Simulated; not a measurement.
# Ti4C: what a guessed cell relaxes into, part 3 of 3

Where does this trial cell of Ti4C go when cell and atoms are let free?

DFT PBE, scalar-relativistic, plane waves, PAW.

## 4. Final relaxation

The end of the coarse run is made exact in the group found at a tolerance of 0.06 Å and reduced to its primitive cell.

input.yaml

```yaml
crystal:
  lattice:
    - [4.4566197331, 0.0, 0.0]
    - [0.0, 4.4566197331, 0.0]
    - [0.0, 0.0, 4.4566197331]
  atoms:
    - { symbol: Ti, position: [0.5, 0.5, 0.5] }
    - { symbol: Ti, position: [0.0, 0.5, 0.5] }
    - { symbol: Ti, position: [0.5, 0.0, 0.5] }
    - { symbol: Ti, position: [0.5, 0.5, 0.0] }
    - { symbol: C, position: [0.0, 0.0, 0.0] }
basis:
  ecutwfc: 420
kpoints:
  mp_grid: { grid: [8, 8, 8] }
hamiltonian:
  xc: pbe
scf:
  occupations: { method: gaussian, width: 0.1 }
output:
  forces: true
  stress: true
  eigenvalues: true
  write_density: true
  write_potential: true
  elf: true
  volumetric_format: npy
relax:
  adjacent_minimum: "off"
  f_tol: 0.01
  max_steps: 80
  cell: { stress_tol: 0.05 }
```

On the command line:

```sh
$ dft run input.yaml --threads 1 --pin off --max-ram 2048MiB --backend cpu --events-out ev --progress --plain --runs-dir out
```

What it wrote:

```text
Warning: RAYON_NUM_THREADS=1 ignored (pool sized by the plan → 1); use --threads N
Engine: dft, aarch64-unknown-linux-gnu
Pseudopotentials: kind: paw
Pseudopotential: Ti, paw, valence charge 12, recommended cutoff 420 eV (normal), Ti.paw
Pseudopotential: C, paw, valence charge 4, recommended cutoff 420 eV (normal), C.paw
Functional definition: PBE
  parameter kappa = 0.804
  parameter beta = 0.06672455060314922
  exchange = pbe_x(kappa = kappa, mu = beta*pi^2/3)
  correlation = pbe_c(beta = beta)
Crystal: 5 atoms, lattice volume = 88.515 Å³
Basis set: ecut = 420 eV, 1743 PW (Γ), exchange–correlation on 60×60×60 points (8 copies of the dense FFT grid, shifted against one another)
Bands: 32, of which v1, the nominal top of the filled ones, is band 26 counted from 1 (25 counted from 0)
Symmetry: 48 space group operations
Space group: Pm-3m (ITA 221), of the structure as read, at distance tolerance 4.5e-5 Å
k-points: 35 of 512
Non-local potential: Ti, projectors of the file, l = 0: 3, l = 1: 2, l = 2: 3, l = 3: 1
Non-local potential: C, projectors of the file, l = 0: 2, l = 1: 2, l = 2: 1
PAW form: soft (Blöchl's): semilocal exchange-correlation on the pseudo side does not see the compensation charge
PAW one-centre angular grid: Ti, 590 points (default); XC on 64 Gauss nodes
PAW one-centre angular grid: C, 110 points (default); XC on 64 Gauss nodes
Initial density: superposition of atomic densities (neutral atoms: chi_scale 0, normalization atom), corrected by the library's trained network
Initial wavefunctions: pseudopotential atomic-orbital guess
Functional: x = pbe(κ = 0.804, μ = 0.2195149727645171), c = pbe(β = 0.06672455060314922)
SCF iter   1: F=—  HF=-10239.655050 eV  |F-HF|=—  |Δ(HF+E_count)|=         —  Δρ=1.24e-2  dr2=1.05e-1  ethr=1.77e-3  ⟨swp⟩=4.8  Hψ=4530  notcnv=0
preconditioner: auto → Kerker (q_TF=auto, 2.497 Å⁻¹)  [metal: Δε(μ)=0.007 eV  Ē_g=3.222 eV  σ=0.100 eV  W_gap=0.04  n_scr=26 (ndim 8)  ℏωp=17.7 eV  f_vac=0.000  D(μ)=10.02/eV (n_scr^D=146)]
SCF iter   2: F=—  HF=-10239.640659 eV  |F-HF|=—  |Δ(HF+E_count)|=   1.44e-2  Δρ=5.43e-3  dr2=1.10e-2  ethr=2.02e-4  ⟨swp⟩=1.9  Hψ=1570  notcnv=0  defer=4
SCF iter   3: F=—  HF=-10239.640222 eV  |F-HF|=—  |Δ(HF+E_count)|=   4.37e-4  Δρ=1.57e-3  dr2=8.00e-4  ethr=2.12e-5  ⟨swp⟩=2.1  Hψ=1472  notcnv=0  defer=4
SCF iter   4: F=—  HF=-10239.640542 eV  |F-HF|=—  |Δ(HF+E_count)|=   3.21e-4  Δρ=4.42e-4  dr2=2.16e-4  ethr=1.54e-6  ⟨swp⟩=2.0  Hψ=1565  notcnv=0  defer=4
SCF iter   5: F=—  HF=-10239.640538 eV  |F-HF|=—  |Δ(HF+E_count)|=   4.17e-6  Δρ=1.03e-4  dr2=1.35e-5  ethr=4.15e-7  ⟨swp⟩=2.0  Hψ=1360  notcnv=0  defer=4
SCF iter   6: F=—  HF=-10239.640957 eV  |F-HF|=—  |Δ(HF+E_count)|=   4.19e-4  Δρ=3.41e-5  dr2=9.47e-7  ethr=2.60e-8  ⟨swp⟩=2.0  Hψ=1398  notcnv=0  defer=4
SCF iter   7: F=—  HF=-10239.640957 eV  |F-HF|=—  |Δ(HF+E_count)|=   2.81e-7  Δρ=1.14e-5  dr2=1.64e-7  ethr=1.92e-10  ⟨swp⟩=9.4  Hψ=6584  notcnv=0
SCF iter   8: F=-10239.640957 eV  HF=-10239.640957 eV  |F-HF|=3.06e-9  |Δ(HF+E_count)|=   1.16e-8  Δρ=3.36e-6  dr2=9.55e-9  ethr=1.92e-10  ⟨swp⟩=7.6  Hψ=5923  notcnv=0
SCF 1 converged in 8 iterations: F = -10239.640957 eV  dr2 = 9.55e-9
relax step   1: F+E_penalty+E_count = -10239.64095737 eV  Δ(F+E_penalty+E_count) = +0.000e0 eV  max|allowed force component| = 3.430e-29 eV/Å  Δτ_max = 0.0000 Å  P = +0.760 GPa  Ω = 88.515 Å³  (8 SCF iters, dr2 threshold 1.00e-7 eV, accepted)
Crystal: 5 atoms, lattice volume = 89.083 Å³
Initial density: handed on by an earlier stage of this run
Initial wavefunctions: those handed on with the density
iter 1 solved again at ethr=2.03e-5 eV; its pass at ethr=3.10e-3 eV (dr2=1.06e-2 eV) is discarded
SCF iter   1: F=—  HF=-10239.643360 eV  |F-HF|=—  |Δ(HF+E_count)|=         —  Δρ=1.98e-3  dr2=9.22e-3  ethr=2.03e-5  ⟨swp⟩=1.2  Hψ=4963  notcnv=0
preconditioner: auto → Kerker (q_TF=auto, 2.494 Å⁻¹)  [metal: Δε(μ)=0.005 eV  Ē_g=3.198 eV  σ=0.100 eV  W_gap=0.03  n_scr=26 (ndim 8)  ℏωp=17.6 eV  f_vac=0.000  D(μ)=9.93/eV (n_scr^D=146)]
SCF iter   2: F=—  HF=-10239.642428 eV  |F-HF|=—  |Δ(HF+E_count)|=   9.31e-4  Δρ=5.37e-4  dr2=9.35e-4  ethr=1.77e-5  ⟨swp⟩=2.0  Hψ=1292  notcnv=0
SCF iter   3: F=—  HF=-10239.642295 eV  |F-HF|=—  |Δ(HF+E_count)|=   1.33e-4  Δρ=2.19e-4  dr2=8.49e-5  ethr=1.80e-6  ⟨swp⟩=2.0  Hψ=1316  notcnv=0
SCF iter   4: F=—  HF=-10239.642722 eV  |F-HF|=—  |Δ(HF+E_count)|=   4.26e-4  Δρ=8.20e-5  dr2=9.27e-6  ethr=1.63e-7  ⟨swp⟩=2.0  Hψ=1476  notcnv=0
SCF iter   5: F=—  HF=-10239.642721 eV  |F-HF|=—  |Δ(HF+E_count)|=   7.99e-7  Δρ=2.94e-5  dr2=7.68e-7  ethr=1.78e-8  ⟨swp⟩=2.0  Hψ=1425  notcnv=0
SCF iter   6: F=-10239.642721 eV  HF=-10239.642721 eV  |F-HF|=3.09e-8  |Δ(HF+E_count)|=   3.96e-8  Δρ=8.48e-6  dr2=7.68e-8  ethr=9.62e-10  ⟨swp⟩=9.4  Hψ=7107  notcnv=0
SCF 2 converged in 6 iterations: F = -10239.642721 eV  dr2 = 7.68e-8
relax step   2: F+E_penalty+E_count = -10239.64272074 eV  Δ(F+E_penalty+E_count) = -1.763e-3 eV  max|allowed force component| = 1.998e-29 eV/Å  Δτ_max = 0.0000 Å  P = +0.391 GPa  Ω = 89.083 Å³  energy of the carried Pulay correction = -2.708e-4 eV  (6 SCF iters, dr2 threshold 5.00e-7 eV, accepted)
Crystal: 5 atoms, lattice volume = 89.691 Å³
iter 1 solved again at ethr=2.33e-5 eV; its pass at ethr=3.10e-3 eV (dr2=1.21e-2 eV) is discarded
SCF iter   1: F=—  HF=-10239.643941 eV  |F-HF|=—  |Δ(HF+E_count)|=         —  Δρ=2.12e-3  dr2=1.06e-2  ethr=2.33e-5  ⟨swp⟩=1.2  Hψ=4996  notcnv=0
preconditioner: auto → Kerker (q_TF=auto, 2.491 Å⁻¹)  [metal: Δε(μ)=0.004 eV  Ē_g=3.178 eV  σ=0.100 eV  W_gap=0.02  n_scr=26 (ndim 8)  ℏωp=17.5 eV  f_vac=0.000  D(μ)=9.94/eV (n_scr^D=146)]
SCF iter   2: F=—  HF=-10239.642874 eV  |F-HF|=—  |Δ(HF+E_count)|=   1.07e-3  Δρ=5.66e-4  dr2=1.06e-3  ethr=2.04e-5  ⟨swp⟩=2.0  Hψ=1292  notcnv=0
SCF iter   3: F=—  HF=-10239.642726 eV  |F-HF|=—  |Δ(HF+E_count)|=   1.48e-4  Δρ=2.33e-4  dr2=9.80e-5  ethr=2.03e-6  ⟨swp⟩=2.0  Hψ=1307  notcnv=0
SCF iter   4: F=—  HF=-10239.643179 eV  |F-HF|=—  |Δ(HF+E_count)|=   4.53e-4  Δρ=9.04e-5  dr2=1.14e-5  ethr=1.89e-7  ⟨swp⟩=2.0  Hψ=1474  notcnv=0
SCF iter   5: F=—  HF=-10239.643178 eV  |F-HF|=—  |Δ(HF+E_count)|=   1.01e-6  Δρ=3.11e-5  dr2=8.53e-7  ethr=2.20e-8  ⟨swp⟩=2.0  Hψ=1425  notcnv=0
SCF iter   6: F=-10239.643178 eV  HF=-10239.643178 eV  |F-HF|=3.87e-8  |Δ(HF+E_count)|=   5.77e-8  Δρ=9.22e-6  dr2=9.22e-8  ethr=7.34e-10  ⟨swp⟩=9.4  Hψ=7177  notcnv=0
SCF 3 converged in 6 iterations: F = -10239.643178 eV  dr2 = 9.22e-8
relax step   3: F+E_penalty+E_count = -10239.64317794 eV  Δ(F+E_penalty+E_count) = -4.572e-4 eV  max|allowed force component| = 2.485e-29 eV/Å  Δτ_max = 0.0000 Å  P = +0.004 GPa  Ω = 89.691 Å³  energy of the carried Pulay correction = -5.593e-4 eV  (6 SCF iters, dr2 threshold 3.81e-7 eV, accepted)
Initial wavefunctions: pseudopotential atomic-orbital guess (no wavefunctions were taken with the density)
iter 1 solved again at ethr=9.36e-8 eV; its pass at ethr=3.10e-3 eV (dr2=4.87e-5 eV) is discarded
SCF iter   1: F=—  HF=-10239.643242 eV  |F-HF|=—  |Δ(HF+E_count)|=         —  Δρ=2.73e-5  dr2=2.98e-7  ethr=9.36e-8  ⟨swp⟩=3.4  Hψ=7325  notcnv=0
preconditioner: auto → Kerker (q_TF=auto, 2.491 Å⁻¹)  [metal: Δε(μ)=0.004 eV  Ē_g=3.176 eV  σ=0.100 eV  W_gap=0.02  n_scr=26 (ndim 8)  ℏωp=17.5 eV  f_vac=0.000  D(μ)=9.86/eV (n_scr^D=146)]
SCF iter   2: F=—  HF=-10239.643710 eV  |F-HF|=—  |Δ(HF+E_count)|=   4.68e-4  Δρ=1.32e-5  dr2=3.99e-8  ethr=5.73e-10  ⟨swp⟩=2.1  Hψ=1946  notcnv=0
SCF iter   3: F=—  HF=-10239.643710 eV  |F-HF|=—  |Δ(HF+E_count)|=   1.64e-7  Δρ=4.51e-6  dr2=8.98e-9  ethr=7.67e-11  ⟨swp⟩=2.0  Hψ=1399  notcnv=0
SCF iter   4: F=—  HF=-10239.643710 eV  |F-HF|=—  |Δ(HF+E_count)|=   1.43e-8  Δρ=9.89e-7  dr2=1.73e-9  ethr=1.73e-11  ⟨swp⟩=2.0  Hψ=1411  notcnv=0
SCF iter   5: F=—  HF=-10239.643710 eV  |F-HF|=—  |Δ(HF+E_count)|=  8.00e-11  Δρ=5.06e-7  dr2=3.33e-10  ethr=3.33e-12  ⟨swp⟩=2.0  Hψ=1415  notcnv=0
SCF iter   6: F=-10239.643710 eV  HF=-10239.643710 eV  |F-HF|=2.00e-11  |Δ(HF+E_count)|=  3.27e-11  Δρ=1.69e-7  dr2=2.01e-11  ethr=1.00e-12  ⟨swp⟩=4.3  Hψ=4891  notcnv=0
SCF 4 converged in 6 iterations: F = -10239.643710 eV  dr2 = 2.01e-11
relax step   4: F+E_penalty+E_count = -10239.64371040 eV  Δ(F+E_penalty+E_count) = -5.325e-4 eV  max|allowed force component| = 2.520e-29 eV/Å  Δτ_max = 0.0000 Å  P = +0.007 GPa  Ω = 89.691 Å³  stress off target by 7.17e-3 GPa  SCF on the basis re-selected at this cell (its energy is not comparable with the rows above)  (6 SCF iters)
basis re-selected at this cell: Δ(F+E_penalty+E_count) = -5.325e-4 eV, ΔP = +0.003 GPa vs the last step (what re-selecting the basis moved, of the pressure what is left beyond the Pulay correction that the steps carried, after the strain that the cell walked since its last selection, with what the two solves' SCF thresholds leave and, on support functions, any second-order correction that the steps lacked; it is no measure of the basis error at this ecutwfc). This SCF's stress stands 7.17e-3 GPa from its target on what of the cell is left free (relax.cell.stress_tol is 5.00e-2 GPa) and its largest allowed force component is 2.52e-29 eV/Å (relax.f_tol is 1.00e-2 eV/Å): within both
SCF converged after 6 iterations
Free energy (F): -10239.643710 eV
Harris-Foulkes:  -10239.643710 eV  (|F-HF|=2.00e-11)
Internal energy: -10239.594402 eV  (E = F + TS)
E sigma→0 (E₀):  -10239.619056 eV
Entropy (-TS):   -0.049308 eV (-9.862 meV/atom)
Fermi energy:    10.438824 eV
--- Per-component energies (eV) ---
  E_band       = -743.580863
  E_kinetic    = 1181.061097
  E_local      = -4696.801562  (includes V_loc(G=0)·N_el)
  E_nonlocal   = 73.599112
  E_hartree    = 1972.360009
  E_xc         = -434.091897
  E_vxc        = -542.331300  (∫ρ·V_xc dr)
  E_paw        = -4297.541963  (= ΣΔE_a)
  E_vpaw       = -703.828813  (= ΣTr[D̂ρ^β])
  E_aug_tail   = 0.000547  (compensation charges beyond the density's cutoff)
  E_ewald      = -4038.179745
  E_smearing   = -0.049308  (= −TS)
  E_closure    = -0.000000  (closes the sum)
  Σ components = -10239.643710   (vs F -10239.643710, Δ=0.00e0)
--- Forces (eV/Å), atoms counted from 1 ---
  atom   1  Ti     0.00000000    -0.00000000     0.00000000
  atom   2  Ti     0.00000000     0.00000000    -0.00000000
  atom   3  Ti    -0.00000000     0.00000000     0.00000000
  atom   4  Ti    -0.00000000     0.00000000     0.00000000
  atom   5  C      0.00000000     0.00000000    -0.00000000
  max |Σ_I F_I| component: 3.18e-29 eV/Å
--- Stress (GPa, compression-positive) ---
        0.007173      -0.000000      -0.000000
       -0.000000       0.007173      -0.000000
       -0.000000      -0.000000       0.007173
  P = ⅓ Tr σ = 0.0072 GPa (0.072 kbar)
--- Band table (eV; the first three rows and the last of 35) ---
  k-point 0: bands = ["-46.6111", "-46.4257", "-46.4257", "-44.5949", "-23.6266", "-23.6266", "-23.6266", "-22.7719", "-22.7719", "-22.7719", "-22.7504", "-22.7504", "-22.7504", "-20.3077", "-20.3077", "-20.3077", "1.4017", "7.3921", "7.5574", "7.5574", "7.5574", "8.6090", "8.6090", "9.6864", "9.6864", "9.6864", "9.7493", "9.7493", "10.5912", "11.8203", "11.8203", "11.8203"]
  k-point 1: bands = ["-46.6036", "-46.4278", "-46.4257", "-44.6030", "-23.6223", "-23.6223", "-23.5394", "-22.7734", "-22.7734", "-22.7722", "-22.7529", "-22.7529", "-22.7503", "-20.4174", "-20.3092", "-20.3092", "1.4495", "7.3253", "7.5769", "7.6300", "7.6300", "8.6379", "8.7046", "9.2267", "9.6748", "9.6748", "9.8230", "10.2328", "10.8250", "11.7751", "11.9222", "11.9222"]
  k-point 2: bands = ["-46.5845", "-46.4337", "-46.4257", "-44.6228", "-23.6115", "-23.6115", "-23.3009", "-22.7789", "-22.7789", "-22.7731", "-22.7574", "-22.7574", "-22.7487", "-20.7106", "-20.3129", "-20.3129", "1.5713", "7.0043", "7.6255", "7.8078", "7.8078", "8.7015", "8.9519", "9.2496", "9.7151", "9.7151", "10.0429", "10.6287", "11.1908", "11.6653", "11.9107", "11.9107"]
  k-point 34: bands = ["-46.4458", "-46.4458", "-46.4458", "-44.7759", "-22.8817", "-22.8817", "-22.8817", "-22.7848", "-22.7027", "-22.7027", "-22.7027", "-22.6714", "-22.6714", "-21.3292", "-21.3292", "-21.3292", "1.9798", "8.3331", "8.3331", "8.3331", "8.8483", "8.8483", "8.8483", "10.7812", "10.7812", "10.7812", "10.8907", "11.7698", "11.9186", "11.9186", "11.9186", "12.0059"]
--- Relaxed structure (3 steps of the walk, 3 accepted, 1 SCFs on fresh bases) ---
  F+E_penalty+E_count = -10239.64371040 eV   max|allowed force component| = 2.520e-29 eV/Å   (the final SCF, on the basis selected at the relaxed cell)
  cell:  # Å, volume = 89.6911 Å³
    - [4.476272306347464, 2.0542625809810075e-33, 4.81482486096809e-35]
    - [2.0542625809810075e-33, 4.476272306347464, 0.0]
    - [4.81482486096809e-35, 0.0, 4.476272306347464]
  atoms:
    - { symbol: Ti, position: [0.5, 0.5, 0.5] }
    - { symbol: Ti, position: [-1.4630091223928564e-37, 0.5, 0.5] }
    - { symbol: Ti, position: [0.5, 9.003133068712455e-38, 0.5] }
    - { symbol: Ti, position: [0.5, 0.5, -3.376174906819513e-38] }
    - { symbol: C, position: [-9.003133057906905e-38, -3.6012532280438084e-37, -3.376174895028299e-38] }
```

It took 28 s on 1 thread of Arm Neoverse V1, shared host; peak memory 0.39 GiB.

The steps of the relaxation:

```csv
step,energy from step 1 (eV/cell),largest force component (eV/Å),pressure (GPa),volume (Å³)
1,0.0000,0.0000,0.76,88.51
2,-0.0018,0.0000,0.39,89.08
3,-0.0022,0.0000,0.00,89.69
4,-0.0028,0.0000,0.01,89.69
```

Step 1 is the start. Step 4 repeats the geometry before it on a plane-wave basis chosen anew for that cell, so its energy need not be comparable with the rows above.

|  | before | after | change |
| --- | --- | --- | --- |
| a (Å) | 4.457 | 4.476 | +0.4 % |
| b (Å) | 4.457 | 4.476 | +0.4 % |
| c (Å) | 4.457 | 4.476 | +0.4 % |
| volume (Å³/atom) | 17.70 | 17.94 | +1.3 % |
| shortest distance (Å) | 2.228 | 2.238 | +0.4 % |
| space group (0.01 Å) | Pm-3m | Pm-3m | same |

Forces and stress were held to the start's 48 operations: a distortion of lower symmetry was not tested.

Density in a lattice plane of the grid's cell (edges 4.48 and 4.48 Å, at 0.000 of the third edge), which holds Ti and C.

Ten even steps from '0' (0.06 e/Å³) to '9' (10.09 e/Å³):
```
111000000000000000000011
110000000000000000000001
000000000000000000000000
000000000000000000000000
000000000000000000000000
000000000000000000000000
000000000011211000000000
000000000135653100000000
000000001368986310000000
000000001479997410000000
000000001368986310000000
000000000135653100000000
000000000011211000000000
000000000000000000000000
000000000000000000000000
000000000000000000000000
000000000000000000000000
110000000000000000000001
111000000000000000000011
111000000000000000000011
```
Columns run along the first of these edges and rows up along the second, over one cell in 24 and 20 even steps from the bottom left corner. Atoms in the plane (fractional): Ti at (0.50, 0.50), C at (1.00, 1.00).

ELF in the same plane.

Ten even steps from ' ' (0.02) to '@' (0.82):
```
--==%%@@@@@@##++--::::::::::::::--++##@@@@@@%%==
##%%@@@@@@%%**==--::::::::::::::--==**%%@@@@@@%%
@@@@@@@@%%##++--::::..........::::--++##%%@@@@@@
@@@@%%%%**++--::....          ....::--++**%%%%@@
####**++==--::..                  ..::--==++**##
++====----::..      ..::--::..      ..::----====
------::::..    ..--++**##**++--..    ..::::----
::::::::..      --**##########**--      ..::::::
::::::::..    ::++##**--::--**##++::    ..::::::
::::::....    ::**##++..  ..++##**::    ....::::
::::::::..    ::++##**--::--**##++::    ..::::::
::::::::..      --**##########**--      ..::::::
------::::..    ..--++**##**++--..    ..::::----
++====----::..      ..::--::..      ..::----====
####**++==--::..                  ..::--==++**##
@@@@%%%%**++--::....          ....::--++**%%%%@@
@@@@@@@@%%##++--::::..........::::--++##%%@@@@@@
##%%@@@@@@%%**==--::::::::::::::--==**%%@@@@@@%%
--==%%@@@@@@##++--::::::::::::::--++##@@@@@@%%==
  ::**@@@@@@##++--::::::::::::::--++##@@@@@@**::
```
Columns run along the first of these edges and rows up along the second, over one cell in 24 and 20 even steps from the bottom left corner. Atoms in the plane (fractional): Ti at (0.50, 0.50), C at (1.00, 1.00).

Both are smooth fields of the valence electrons: close to the nuclei they are not physical.

Outside the cores ELF peaks at 0.83 in the shell around C, 0.7 Å from C; 0.49 between the atoms, 1.7 Å from Ti.

## 5. A run with other settings

input.yaml, as its differences from that of step 4:

```diff
@@ -14,3 +14,3 @@
 kpoints:
-  mp_grid: { grid: [8, 8, 8] }
+  mp_grid: { grid: [8, 7, 9] }
 hamiltonian:
@@ -19,10 +19,7 @@
   occupations: { method: gaussian, width: 0.1 }
+  max_iter: 80
 output:
   forces: true
+  eigenvalues: true
   stress: true
-  eigenvalues: true
-  write_density: true
-  write_potential: true
-  elf: true
-  volumetric_format: npy
 relax:
```

On the command line:

```sh
$ dft run input.yaml --threads 1 --pin off --max-ram 2048MiB --backend cpu --events-out ev --progress --plain --runs-dir out
```

What it wrote (excerpt; [...] marks lines left out):

```text
Warning: crystal.symmetry: narrowed to the stabiliser of the k-point mesh — unitary ops 48 → 8; excluded 40 operations that carry a point of the 8×7×9 mesh (shift [0, 0, 0]) off the mesh (the run samples exactly the mesh kpoints.mp_grid names, as under crystal.symmetry.detect: false, and [...]
Warning: RAYON_NUM_THREADS=1 ignored (pool sized by the plan → 1); use --threads N
[...]
[... 3 set-up lines as earlier in the session ...]
[...]
--- Band table (eV; the first three rows and the last of 100) ---
[...]
--- Relaxed structure (6 steps of the walk, 6 accepted, 1 SCFs on fresh bases) ---
  F+E_penalty+E_count = -10239.64419475 eV   max|allowed force component| = 1.286e-29 eV/Å   (the final SCF, on the basis selected at the relaxed cell)
  cell:  # Å, volume = 89.6374 Å³
    - [4.447569682081696, 0.0, 0.0]
    - [0.0, 4.464718384463577, 0.0]
    - [0.0, 0.0, 4.514111757663178]
  atoms:
    - { symbol: Ti, position: [0.5, 0.5, 0.5] }
    - { symbol: Ti, position: [5.401879843155166e-37, 0.5, 0.5] }
    - { symbol: Ti, position: [0.5, 0.0, 0.5] }
    - { symbol: Ti, position: [0.5, 0.5, 0.0] }
    - { symbol: C, position: [5.401879843155166e-37, 0.0, 0.0] }
```

Wall time 1.9 min (1 thread of Arm Neoverse V1, shared host); peak memory 0.48 GiB.

## 6. Checking the result

The run converged and reported no error, with warnings (symmetry narrowed by mesh). Its log warns: «crystal.symmetry: narrowed to the stabiliser of the k-point mesh — unitary ops 48 → 8; excluded 40 operations that carry a point of the 8×7×9 mesh (shift [0, 0 ...»

In the input, kpoints.mp_grid.grid is [8, 7, 9]. The risk: uneven k-mesh. 

The way back: set kpoints.mp_grid.grid to [8, 8, 8].

```tsv
run	ending	energy change	pressure (GPa)	gap (eV)	force (eV/Å)	cycles	time
step 4	converged	0	0.0	0.00	0.00	-	28 s
altered	converged	-0.1 meV/atom	0.0	0.00	0.00	-	1.9 min
```

Changing the k-point mesh moves the energy by -0.1 meV/atom, and the final volume goes from 89.69 to 89.64 Å³. The energy is not variational in the mesh, so the sign tells nothing. The relaxations can also end on different shapes, since the mesh sets the symmetry kept.

## 7. Summary of results

The summary covers parts 1 to 3. Changes of volume or cell count from the first structure of part 1.

| quantity | value |
| --- | --- |
| symmetry at the end (tolerance 0.05 Å) | space group Pm-3m (No. 221) |
| conventional cell | a = 4.476 Å, b = 4.476 Å, c = 4.476 Å, α = 90.00°, β = 90.00°, γ = 90.00° |
| volume | 17.94 Å³/atom |
| energy over the elements | +2.00 eV/atom |
| gap on the mesh | none (metal) |

In words: The space group Pm-3m (No. 221) is kept, and the volume per atom grows by 37.5 % from the first guess. With a positive formation energy it can't be a ground state. No finished test with a distortion of lower symmetry is shown, so the end may be a saddle point.
